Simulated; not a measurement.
# ZrMoC2: a trial structure relaxed, part 2 of 2

The task: take a trial cell of ZrMoC2 to zero force and stress.

DFT PBE, scalar-relativistic, plane waves, PAW. Earlier steps stand in the parts before.

### Step 5. Full relaxation

The end of the coarse run is made exact in the group found at a tolerance of 0.06 Å and reduced to its primitive cell.

input.yaml

```yaml
crystal:
  lattice:
    - [-2.1643884485, 2.1643884485, 3.2390597811]
    - [2.1643884485, -2.1643884485, 3.2390597811]
    - [2.1643884485, 2.1643884485, -3.2390597811]
  atoms:
    - { symbol: Zr, position: [0.5, 0.5, 0.0] }
    - { symbol: Mo, position: [0.0, 0.0, 0.0] }
    - { symbol: C, position: [0.5, 0.0, 0.5] }
    - { symbol: C, position: [0.0, 0.5, 0.5] }
basis:
  ecutwfc: 420
kpoints:
  mp_grid: { grid: [16, 16, 16] }
hamiltonian:
  xc: pbe
scf:
  occupations: { method: gaussian, width: 0.1 }
output:
  forces: true
  stress: true
  eigenvalues: true
  write_density: true
  write_potential: true
  elf: true
  volumetric_format: npy
relax:
  adjacent_minimum: "off"
  f_tol: 0.01
  max_steps: 80
  cell: { stress_tol: 0.05 }
```

The run is started by

```
$ dft run input.yaml --threads 1 --pin off --max-ram 2560MiB --backend cpu --events-out ev --progress --plain --runs-dir out
```

The program printed:

```text
Warning: RAYON_NUM_THREADS=1 ignored (pool sized by the plan → 1); use --threads N
Engine: dft, x86_64-unknown-linux-gnu
Pseudopotentials: kind: paw
Pseudopotential: Zr, paw, valence charge 12, recommended cutoff 420 eV (normal), Zr.paw
Pseudopotential: Mo, paw, valence charge 14, recommended cutoff 420 eV (normal), Mo.paw
Pseudopotential: C, paw, valence charge 4, recommended cutoff 420 eV (normal), C.paw
Functional definition: PBE
  parameter kappa = 0.804
  parameter beta = 0.06672455060314922
  exchange = pbe_x(kappa = kappa, mu = beta*pi^2/3)
  correlation = pbe_c(beta = beta)
Crystal: 4 atoms, lattice volume = 60.695 Å³
Basis set: ecut = 420 eV, 1203 PW (Γ), exchange–correlation on 60×60×60 points (8 copies of the dense FFT grid, shifted against one another)
Bands: 21, of which v1, the nominal top of the filled ones, is band 17 counted from 1 (16 counted from 0)
Symmetry: 16 space group operations
Space group: I4/mmm (ITA 139), of the structure as read, at distance tolerance 3.9e-5 Å
k-points: 349 of 4096
Non-local potential: Zr, projectors of the file, l = 0: 3, l = 1: 2, l = 2: 2, l = 3: 2
Non-local potential: Mo, projectors of the file, l = 0: 3, l = 1: 2, l = 2: 2, l = 3: 1
Non-local potential: C, projectors of the file, l = 0: 2, l = 1: 2, l = 2: 1
PAW form: soft (Blöchl's): semilocal exchange-correlation on the pseudo side does not see the compensation charge
PAW one-centre angular grid: Zr, 590 points (default); XC on 64 Gauss nodes
PAW one-centre angular grid: Mo, 590 points (default); XC on 64 Gauss nodes
PAW one-centre angular grid: C, 110 points (default); XC on 64 Gauss nodes
Initial density: superposition of atomic densities (neutral atoms: chi_scale 0, normalization atom), corrected by the library's trained network
Initial wavefunctions: pseudopotential atomic-orbital guess
Functional: x = pbe(κ = 0.804, μ = 0.2195149727645171), c = pbe(β = 0.06672455060314922)
SCF iter   1: F=—  HF=-9639.502719 eV  |F-HF|=—  |Δ(HF+E_count)|=         —  Δρ=1.25e-2  dr2=1.69e-1  ethr=1.77e-3  ⟨swp⟩=4.9  Hψ=29508  notcnv=0
preconditioner: auto → Kerker (q_TF=auto, 2.477 Å⁻¹)  [metal: Δε(μ)=0.014 eV  Ē_g=5.824 eV  σ=0.100 eV  W_gap=0.08  n_scr=14 (ndim 8)  ℏωp=20.2 eV  f_vac=0.000  D(μ)=2.87/eV (n_scr^D=26)]
SCF iter   2: F=—  HF=-9639.488019 eV  |F-HF|=—  |Δ(HF+E_count)|=   1.47e-2  Δρ=5.27e-3  dr2=2.79e-2  ethr=4.97e-4  ⟨swp⟩=1.0  Hψ=10123  notcnv=0
SCF iter   3: F=—  HF=-9639.485204 eV  |F-HF|=—  |Δ(HF+E_count)|=   2.81e-3  Δρ=8.60e-4  dr2=2.56e-4  ethr=8.22e-5  ⟨swp⟩=2.0  Hψ=8638  notcnv=0
SCF iter   4: F=—  HF=-9639.485220 eV  |F-HF|=—  |Δ(HF+E_count)|=   1.57e-5  Δρ=1.37e-4  dr2=1.75e-5  ethr=7.52e-7  ⟨swp⟩=2.0  Hψ=12488  notcnv=0
SCF iter   5: F=—  HF=-9639.485217 eV  |F-HF|=—  |Δ(HF+E_count)|=   3.56e-6  Δρ=2.53e-5  dr2=3.08e-7  ethr=5.16e-8  ⟨swp⟩=2.0  Hψ=9019  notcnv=0
SCF iter   6: F=-9639.485217 eV  HF=-9639.485217 eV  |F-HF|=2.46e-9  |Δ(HF+E_count)|=   4.42e-8  Δρ=5.07e-6  dr2=1.72e-8  ethr=2.94e-10  ⟨swp⟩=9.1  Hψ=48284  notcnv=0
SCF 1 converged in 6 iterations: F = -9639.485217 eV  dr2 = 1.72e-8
relax step   1: F+E_penalty+E_count = -9639.48521665 eV  Δ(F+E_penalty+E_count) = +0.000e0 eV  max|allowed force component| = 3.209e-28 eV/Å  Δτ_max = 0.0000 Å  P = -0.208 GPa  Ω = 60.695 Å³  (6 SCF iters, dr2 threshold 1.00e-7 eV, accepted)
Crystal: 4 atoms, lattice volume = 60.692 Å³
Initial density: handed on by an earlier stage of this run
Initial wavefunctions: those handed on with the density
iter 1 solved again at ethr=7.43e-7 eV; its pass at ethr=3.10e-3 eV (dr2=2.53e-4 eV) is discarded
SCF iter   1: F=—  HF=-9639.485338 eV  |F-HF|=—  |Δ(HF+E_count)|=         —  Δρ=4.88e-4  dr2=2.63e-4  ethr=7.43e-7  ⟨swp⟩=2.0  Hψ=42038  notcnv=0
preconditioner: auto → Kerker (q_TF=auto, 2.477 Å⁻¹)  [metal: Δε(μ)=0.005 eV  Ē_g=5.807 eV  σ=0.100 eV  W_gap=0.03  n_scr=14 (ndim 8)  ℏωp=20.2 eV  f_vac=0.000  D(μ)=3.09/eV (n_scr^D=26)]
SCF iter   2: F=—  HF=-9639.485307 eV  |F-HF|=—  |Δ(HF+E_count)|=   3.14e-5  Δρ=1.84e-4  dr2=4.06e-5  ethr=7.43e-7  ⟨swp⟩=1.2  Hψ=7390  notcnv=0
SCF iter   3: F=—  HF=-9639.485299 eV  |F-HF|=—  |Δ(HF+E_count)|=   8.16e-6  Δρ=5.74e-5  dr2=3.29e-6  ethr=1.19e-7  ⟨swp⟩=1.3  Hψ=7478  notcnv=0
iter 4 did not close the SCF: its close was put off for the readings that it lacked (scf_convergence_deferred on its scf_iter line)
SCF iter   4: F=-9639.485298 eV  HF=-9639.485298 eV  |F-HF|=6.53e-8  |Δ(HF+E_count)|=   7.44e-7  Δρ=1.57e-5  dr2=1.64e-7  ethr=9.66e-9  ⟨swp⟩=2.0  Hψ=10208  notcnv=0
iter 5 did not close the SCF: its close was put off for the readings that it lacked (scf_convergence_deferred on its scf_iter line)
SCF iter   5: F=-9639.485298 eV  HF=-9639.485298 eV  |F-HF|=4.33e-8  |Δ(HF+E_count)|=   2.11e-8  Δρ=8.33e-6  dr2=5.85e-8  ethr=4.81e-10  ⟨swp⟩=2.3  Hψ=11996  notcnv=0
SCF iter   6: F=-9639.485298 eV  HF=-9639.485298 eV  |F-HF|=1.09e-10  |Δ(HF+E_count)|=   5.73e-9  Δρ=1.07e-6  dr2=5.25e-10  ethr=1.72e-10  ⟨swp⟩=5.8  Hψ=41444  notcnv=0
SCF 2 converged in 6 iterations: F = -9639.485298 eV  dr2 = 5.25e-10
relax step   2: F+E_penalty+E_count = -9639.48529796 eV  Δ(F+E_penalty+E_count) = -8.131e-5 eV  max|allowed force component| = 2.278e-29 eV/Å  Δτ_max = 0.0000 Å  P = +0.035 GPa  Ω = 60.692 Å³  energy of the carried Pulay correction = +1.301e-5 eV  (6 SCF iters, dr2 threshold 2.85e-7 eV, accepted)
Crystal: 4 atoms, lattice volume = 60.678 Å³
iter 1 solved again at ethr=1.18e-8 eV; its pass at ethr=3.10e-3 eV (dr2=4.01e-6 eV) is discarded
SCF iter   1: F=—  HF=-9639.485318 eV  |F-HF|=—  |Δ(HF+E_count)|=         —  Δρ=6.88e-5  dr2=4.51e-6  ethr=1.18e-8  ⟨swp⟩=2.2  Hψ=42117  notcnv=0
preconditioner: auto → Kerker (q_TF=auto, 2.477 Å⁻¹)  [metal: Δε(μ)=0.002 eV  Ē_g=5.804 eV  σ=0.100 eV  W_gap=0.01  n_scr=14 (ndim 8)  ℏωp=20.2 eV  f_vac=0.000  D(μ)=3.10/eV (n_scr^D=26)]
SCF iter   2: F=—  HF=-9639.485315 eV  |F-HF|=—  |Δ(HF+E_count)|=   3.21e-6  Δρ=3.09e-5  dr2=8.84e-7  ethr=1.18e-8  ⟨swp⟩=2.1  Hψ=8987  notcnv=0
SCF iter   3: F=—  HF=-9639.485315 eV  |F-HF|=—  |Δ(HF+E_count)|=   1.61e-7  Δρ=7.50e-6  dr2=4.71e-8  ethr=2.60e-9  ⟨swp⟩=2.0  Hψ=8767  notcnv=0
iter 4 did not close the SCF: its close was put off for the readings that it lacked (scf_convergence_deferred on its scf_iter line)
SCF iter   4: F=-9639.485315 eV  HF=-9639.485315 eV  |F-HF|=3.40e-10  |Δ(HF+E_count)|=   9.13e-9  Δρ=1.86e-6  dr2=1.79e-9  ethr=1.39e-10  ⟨swp⟩=2.1  Hψ=9558  notcnv=0
iter 5 did not close the SCF: its close was put off for the readings that it lacked (scf_convergence_deferred on its scf_iter line)
SCF iter   5: F=-9639.485315 eV  HF=-9639.485315 eV  |F-HF|=2.55e-11  |Δ(HF+E_count)|=  1.33e-10  Δρ=4.63e-7  dr2=1.07e-10  ethr=5.27e-12  ⟨swp⟩=2.1  Hψ=11019  notcnv=0
SCF iter   6: F=-9639.485315 eV  HF=-9639.485315 eV  |F-HF|=0.00e0  |Δ(HF+E_count)|=  6.91e-11  Δρ=8.73e-8  dr2=4.47e-12  ethr=1.00e-12  ⟨swp⟩=4.5  Hψ=34186  notcnv=0
SCF 3 converged in 6 iterations: F = -9639.485315 eV  dr2 = 4.47e-12
relax step   3: F+E_penalty+E_count = -9639.48531456 eV  Δ(F+E_penalty+E_count) = -1.660e-5 eV  max|allowed force component| = 3.189e-30 eV/Å  Δτ_max = 0.0000 Å  P = +0.009 GPa  Ω = 60.678 Å³  energy of the carried Pulay correction = +2.591e-5 eV  (6 SCF iters, accepted)
Initial wavefunctions: pseudopotential atomic-orbital guess (no wavefunctions were taken with the density)
iter 1 solved again at ethr=9.38e-8 eV; its pass at ethr=3.10e-3 eV (dr2=3.19e-5 eV) is discarded
SCF iter   1: F=—  HF=-9639.485297 eV  |F-HF|=—  |Δ(HF+E_count)|=         —  Δρ=2.84e-6  dr2=1.03e-9  ethr=9.38e-8  ⟨swp⟩=3.5  Hψ=50037  notcnv=0
eigensolver tolerance schedule: the retry pair's looser diagonalisation over-reported the residual by 31016.03 of it (diagonalisation noise at 15.28 of the residual, at the tolerance the schedule requests for it); recorded, not acted on — ethr = c·dr2/N_el stays at c = 1.0e-1
preconditioner: auto → Kerker (q_TF=auto, 2.477 Å⁻¹)  [metal: Δε(μ)=0.002 eV  Ē_g=5.804 eV  σ=0.100 eV  W_gap=0.01  n_scr=14 (ndim 8)  ℏωp=20.2 eV  f_vac=0.000  D(μ)=3.09/eV (n_scr^D=26)]
SCF iter   2: F=—  HF=-9639.485295 eV  |F-HF|=—  |Δ(HF+E_count)|=   2.34e-6  Δρ=1.42e-6  dr2=2.10e-10  ethr=3.02e-12  ⟨swp⟩=3.1  Hψ=17972  notcnv=0
iter 3 did not close the SCF: its close was put off for the readings that it lacked (scf_convergence_deferred on its scf_iter line)
SCF iter   3: F=-9639.485295 eV  HF=-9639.485295 eV  |F-HF|=1.18e-10  |Δ(HF+E_count)|=  5.46e-10  Δρ=6.23e-7  dr2=3.93e-11  ethr=1.00e-12  ⟨swp⟩=1.0  Hψ=7329  notcnv=0
iter 4 did not close the SCF: its close was put off for the readings that it lacked (scf_convergence_deferred on its scf_iter line)
SCF iter   4: F=-9639.485295 eV  HF=-9639.485295 eV  |F-HF|=3.64e-12  |Δ(HF+E_count)|=  1.29e-10  Δρ=2.70e-8  dr2=2.63e-13  ethr=1.00e-12  ⟨swp⟩=1.0  Hψ=7329  notcnv=0
iter 5 did not close the SCF: its close was put off for the readings that it lacked (scf_convergence_deferred on its scf_iter line)
SCF iter   5: F=-9639.485295 eV  HF=-9639.485295 eV  |F-HF|=3.64e-12  |Δ(HF+E_count)|=  1.82e-12  Δρ=6.39e-9  dr2=3.86e-14  ethr=1.00e-12  ⟨swp⟩=1.0  Hψ=7329  notcnv=0
iter 6 did not close the SCF: its close was put off for the readings that it lacked (scf_convergence_deferred on its scf_iter line)
SCF iter   6: F=-9639.485295 eV  HF=-9639.485295 eV  |F-HF|=3.64e-12  |Δ(HF+E_count)|=  3.64e-12  Δρ=3.32e-9  dr2=9.24e-15  ethr=1.00e-12  ⟨swp⟩=1.0  Hψ=7329  notcnv=0
SCF iter   7: F=-9639.485295 eV  HF=-9639.485295 eV  |F-HF|=0.00e0  |Δ(HF+E_count)|=  1.82e-12  Δρ=1.29e-9  dr2=1.15e-15  ethr=1.00e-12  ⟨swp⟩=2.0  Hψ=20391  notcnv=0
SCF 4 converged in 7 iterations: F = -9639.485295 eV  dr2 = 1.15e-15
relax step   4: F+E_penalty+E_count = -9639.48529453 eV  Δ(F+E_penalty+E_count) = +2.003e-5 eV  max|allowed force component| = 1.442e-29 eV/Å  Δτ_max = 0.0000 Å  P = +0.009 GPa  Ω = 60.678 Å³  stress off target by 1.03e-2 GPa  SCF on the basis re-selected at this cell (its energy is not comparable with the rows above)  (7 SCF iters)
basis re-selected at this cell: Δ(F+E_penalty+E_count) = +2.003e-5 eV, ΔP = -0.000 GPa vs the last step (what re-selecting the basis moved, of the pressure what is left beyond the Pulay correction that the steps carried, after the strain that the cell walked since its last selection, with what the two solves' SCF thresholds leave and, on support functions, any second-order correction that the steps lacked; it is no measure of the basis error at this ecutwfc). This SCF's stress stands 1.03e-2 GPa from its target on what of the cell is left free (relax.cell.stress_tol is 5.00e-2 GPa) and its largest allowed force component is 1.44e-29 eV/Å (relax.f_tol is 1.00e-2 eV/Å): within both
SCF converged after 7 iterations
Free energy (F): -9639.485295 eV
Harris-Foulkes:  -9639.485295 eV  (|F-HF|=0.00e0)
Internal energy: -9639.469823 eV  (E = F + TS)
E sigma→0 (E₀):  -9639.477559 eV
Entropy (-TS):   -0.015471 eV (-3.868 meV/atom)
Fermi energy:    11.866335 eV
--- Per-component energies (eV) ---
  E_band       = -250.073059
  E_kinetic    = 944.242652
  E_local      = -2075.431290  (includes V_loc(G=0)·N_el)
  E_nonlocal   = 275.362920
  E_hartree    = 688.211121
  E_xc         = -439.189226
  E_vxc        = -536.151147  (∫ρ·V_xc dr)
  E_paw        = -6351.425234  (= ΣΔE_a)
  E_vpaw       = -234.518512  (= ΣTr[D̂ρ^β])
  E_aug_tail   = 0.000076  (compensation charges beyond the density's cutoff)
  E_ewald      = -2681.240842
  E_smearing   = -0.015471  (= −TS)
  E_closure    = 0.000000  (closes the sum)
  Σ components = -9639.485295   (vs F -9639.485295, Δ=0.00e0)
--- Forces (eV/Å), atoms counted from 1 ---
  atom   1  Zr    -0.00000000     0.00000000    -0.00000000
  atom   2  Mo    -0.00000000     0.00000000     0.00000000
  atom   3  C      0.00000000     0.00000000     0.00000000
  atom   4  C      0.00000000     0.00000000     0.00000000
  max |Σ_I F_I| component: 1.80e-29 eV/Å
--- Stress (GPa, compression-positive) ---
        0.007657      -0.000000       0.000000
       -0.000000       0.007657       0.000000
       -0.000000       0.000000       0.010293
  P = ⅓ Tr σ = 0.0085 GPa (0.085 kbar)
--- Band table (eV; the first three rows and the last of 349) ---
  k-point 0: bands = ["-48.8943", "-36.0828", "-23.0064", "-23.0064", "-22.9354", "-14.3039", "-14.2491", "-14.2491", "0.6660", "1.9150", "9.6245", "9.8408", "10.5295", "10.5295", "11.0639", "11.3119", "11.3119", "12.5784", "12.8352", "12.8352", "14.1745"]
  k-point 1: bands = ["-48.8943", "-36.0828", "-23.0067", "-23.0061", "-22.9355", "-14.3041", "-14.2543", "-14.2504", "0.7423", "1.9771", "9.6542", "9.7974", "10.0212", "10.5890", "11.0560", "11.1614", "11.6293", "12.2985", "12.4528", "12.8074", "14.8473"]
  k-point 2: bands = ["-48.8942", "-36.0827", "-23.0078", "-23.0056", "-22.9358", "-14.3048", "-14.2677", "-14.2541", "0.9647", "2.1597", "9.3895", "9.6020", "9.7501", "10.4248", "10.7037", "10.7532", "11.5777", "12.1657", "12.4188", "12.8100", "15.2963"]
  k-point 348: bands = ["-48.8938", "-36.0812", "-23.0102", "-23.0102", "-22.9452", "-14.3310", "-14.2588", "-14.2588", "1.3916", "1.4374", "8.6166", "10.1978", "10.5982", "10.5982", "11.4268", "12.2381", "12.2381", "13.0853", "13.0853", "13.4760", "14.2447"]
--- Relaxed structure (3 steps of the walk, 3 accepted, 1 SCFs on fresh bases) ---
  F+E_penalty+E_count = -9639.48529453 eV   max|allowed force component| = 1.442e-29 eV/Å   (the final SCF, on the basis selected at the relaxed cell)
  cell:  # Å, volume = 60.6781 Å³
    - [-2.1632893830147712, 2.1632893830147712, 3.241476674258075]
    - [2.1632893830147712, -2.1632893830147712, 3.241476674258075]
    - [2.1632893830147712, 2.1632893830147712, -3.241476674258075]
  atoms:
    - { symbol: Zr, position: [0.5, 0.5, -2.847763536835819e-34] }
    - { symbol: Mo, position: [-1.075229264487719e-36, -7.328672576995494e-35, -7.134252542838578e-35] }
    - { symbol: C, position: [0.5, -4.719681088951973e-35, 0.5] }
    - { symbol: C, position: [-1.1993343637753815e-34, 0.5, 0.5] }
```

It took 99 s on 1 thread of Intel Xeon Platinum 8259CL at 2.50GHz (Skylake/Cascade Lake), shared host; peak memory 0.72 GiB.

Step by step:

| step | energy from step 1 (eV/cell) | largest force component (eV/Å) | pressure (GPa) | volume (Å³) |
| --- | --- | --- | --- | --- |
| 1 | 0.0000 | 0.0000 | -0.21 | 60.69 |
| 2 | -0.0001 | 0.0000 | 0.03 | 60.69 |
| 3 | -0.0001 | 0.0000 | 0.01 | 60.68 |
| 4 | -0.0001 | 0.0000 | 0.01 | 60.68 |

Step 1 is the start. Step 4 repeats the geometry before it on a plane-wave basis chosen anew for that cell, so its energy need not be comparable with the rows above.

Lengths and angles in the start's conventional setting:

|  | before | after | change |
| --- | --- | --- | --- |
| a (Å) | 4.329 | 4.327 | -0.1 % |
| b (Å) | 4.329 | 4.327 | -0.1 % |
| c (Å) | 6.478 | 6.483 | +0.1 % |
| volume (Å³/atom) | 15.17 | 15.17 | 0.0 % |
| shortest distance (Å) | 2.164 | 2.163 | -0.1 % |
| space group (0.01 Å) | I4/mmm | I4/mmm | same |

Forces and stress were held to the start's 16 operations: a distortion of lower symmetry was not tested.

Axes a, b and c in the maps are those of this run's conventional cell (a, b, c = 4.327, 4.327, 6.483 Å).

Density in a lattice plane of the grid's cell (edges 4.33 and 6.48 Å, at 0.000 of the third edge), which holds Zr and Mo and C.

Ten even steps from '0' (0.07 e/Å³) to '9' (6.40 e/Å³):
```
9851001222100158
5420000111000024
1000000000000000
0000000000000000
0000000000000000
0000000000000000
0000000000000000
4310000111000013
6641001222100146
4552112222211255
6641001222100146
4310000111000013
0000000000000000
0000000000000000
0000000000000000
0000000000000000
1000000000000000
5420000111000024
9851001222100158
9972112222211279
```
Columns run along the first of these edges and rows up along the second, over one cell in 16 and 20 even steps from the bottom left corner. Atoms in the plane (fractional): Zr at (0.00, 0.50), Mo at (0.00, 0.00), C at (0.50, 0.50), C at (0.50, 0.00).

ELF in the same plane.

Ten even steps from ' ' (0.04) to '@' (0.81):
```
##%%%%==--%%@@**--**@@%%--==%%%%
@@%%++::::##@@%%##%%@@##::::++%%
**==::..::==**********==::..::==
++==--::::::::::::::::::::::--==
++==--::..              ..::--==
::....    ......::......    ....
**++::  ..--**********--..  ::++
@@@@##::::**%%%%##%%%%**::::##@@
++%%@@**--##@@**--**@@##--**@@%%
  ==@@##==%%@@--  --@@%%==##@@==
++%%@@**--##@@**--**@@##--**@@%%
@@@@##::::**%%%%##%%%%**::::##@@
**++::  ..--**********--..  ::++
::....    ......::......    ....
++==--::..              ..::--==
++==--::::::::::::::::::::::--==
**==::..::==**********==::..::==
@@%%++::::##@@%%##%%@@##::::++%%
##%%%%==--%%@@**--**@@%%--==%%%%
::**%%++--%%@@--  --@@%%--++%%**
```
Columns run along the first of these edges and rows up along the second, over one cell in 16 and 20 even steps from the bottom left corner. Atoms in the plane (fractional): Zr at (0.00, 0.50), Mo at (0.00, 0.00), C at (0.50, 0.50), C at (0.50, 0.00).

Both are smooth fields of the valence electrons: close to the nuclei they are not physical.

The highest ELF values outside the cores: 0.84 beside C, off the lines to its neighbours, 0.7 Å from C; 0.50 on the Mo–Zr line, 1.5 Å from Mo.

### Step 6. Changed: xc revpbe, scf.algorithm direct_min, dr2_threshold 1.0e-06, ecutwfc left out

Changes to input.yaml since step 5:

```diff
@@ -10,4 +10,2 @@
     - { symbol: C, position: [0.0, 0.5, 0.5] }
-basis:
-  ecutwfc: 420
 kpoints:
@@ -15,13 +13,11 @@
 hamiltonian:
-  xc: pbe
+  xc: revpbe
 scf:
   occupations: { method: gaussian, width: 0.1 }
+  algorithm: direct_min
+  convergence: { dr2_threshold: 1.0e-06 }
 output:
   forces: true
+  eigenvalues: true
   stress: true
-  eigenvalues: true
-  write_density: true
-  write_potential: true
-  elf: true
-  volumetric_format: npy
 relax:
```

The run is started by

```
$ dft run input.yaml --threads 1 --pin off --max-ram 2560MiB --backend cpu --events-out ev --progress --plain --runs-dir out
```

The program printed, cut to the lines that bear on the results:

```text
Warning: scf.convergence.dr2_threshold = 1e-6 eV is looser than this run's default, which is 1e-7 eV or tighter. The error in the forces grows as the threshold's square root, so leave the key out unless less accurate forces are enough
Warning: relax.cell: scf.convergence.dr2_threshold = 1e-6 eV is looser than the 4e-10 eV advised for a relaxation that steers and ends on the stress (1e-10 eV for each atom of the cell: 4). What an SCF threshold leaves in a stress goes as its square root, and in the free energy as the [...]
Warning: RAYON_NUM_THREADS=1 ignored (pool sized by the plan → 1); use --threads N
[...]
[... 4 set-up lines as earlier in the session ...]
Functional definition: revPBE
[...]
Crystal: 4 atoms, lattice volume = 60.695 Å³
Basis set: ecut = 420 eV, 1203 PW (Γ), exchange–correlation on 60×60×60 points (8 copies of the dense FFT grid, shifted against one another)
[...]
Fermi energy:    11.659753 eV
[...]
--- Forces (eV/Å), atoms counted from 1 ---
  atom   1  Zr     0.00000000     0.00000000     0.00000000
  atom   2  Mo     0.00000000    -0.00000000    -0.00000000
  atom   3  C      0.00000000     0.00000000    -0.00000000
  atom   4  C      0.00000000    -0.00000000    -0.00000000
[...]
--- Stress (GPa, compression-positive) ---
       -0.010509       0.000000       0.000000
        0.000000      -0.010509       0.000000
        0.000000      -0.000000       0.037922
  P = ⅓ Tr σ = 0.0056 GPa (0.056 kbar)
--- Band table (eV; the first three rows and the last of 349) ---
[... band rows left out ...]
[...]
--- Relaxed structure (4 steps of the walk, 4 accepted, 1 SCFs on fresh bases) ---
  F+E_penalty+E_count = -9651.25574941 eV   max|allowed force component| = 1.519e-29 eV/Å   (the final SCF, on the basis selected at the relaxed cell)
  cell:  # Å, volume = 61.7918 Å³
    - [-2.169611028282957, 2.169611028282957, 3.2817643950894118]
    - [2.169611028282957, -2.169611028282957, 3.2817643950894118]
    - [2.169611028282957, 2.169611028282957, -3.2817643950894118]
  atoms:
    - { symbol: Zr, position: [0.5, 0.5, -6.380636677313266e-34] }
    - { symbol: Mo, position: [-3.120041356752946e-35, -4.965653145508934e-34, -4.599446938900685e-34] }
    - { symbol: C, position: [0.5, 8.080155858694268e-34, 0.5] }
    - { symbol: C, position: [-5.928570509651849e-35, 0.5, 0.5] }
```

It took 4.2 min on 1 thread of Intel Xeon Platinum 8259CL at 2.50GHz (Skylake/Cascade Lake), shared host; peak memory 1.3 GiB.

```tsv
run	ending	energy change	pressure (GPa)	gap (eV)	force (eV/Å)	cycles	time
step 5	converged	-	0.0	0.00	0.00	-	99 s
variant	converged	not comparable	0.0	0.00	0.00	-	4.2 min
```

After a change of functional the difference of the totals has no physical meaning; the final volume goes from 60.68 to 61.79 Å³.

### Step 7. What came out

What follows sums up all 2 parts. Changes of volume or cell count from the first structure of part 1.

| quantity | value |
| --- | --- |
| symmetry at the end (tolerance 0.05 Å) | space group I4/mmm (No. 139) |
| conventional cell | a = 4.327 Å, b = 4.327 Å, c = 6.483 Å, α = 90.00°, β = 90.00°, γ = 90.00° |
| volume | 15.17 Å³/atom |
| energy over the elements | +0.57 eV/atom |
| gap on the mesh | none (metal) |

**Reading.** The space group I4/mmm (No. 139) is kept, and the volume per atom grows by 1.2 % from the first guess. The formation energy is positive, so the separate elements lie lower. No finished test with a distortion of lower symmetry is shown, so the end may be a saddle point. Other magnetic orders were not searched.
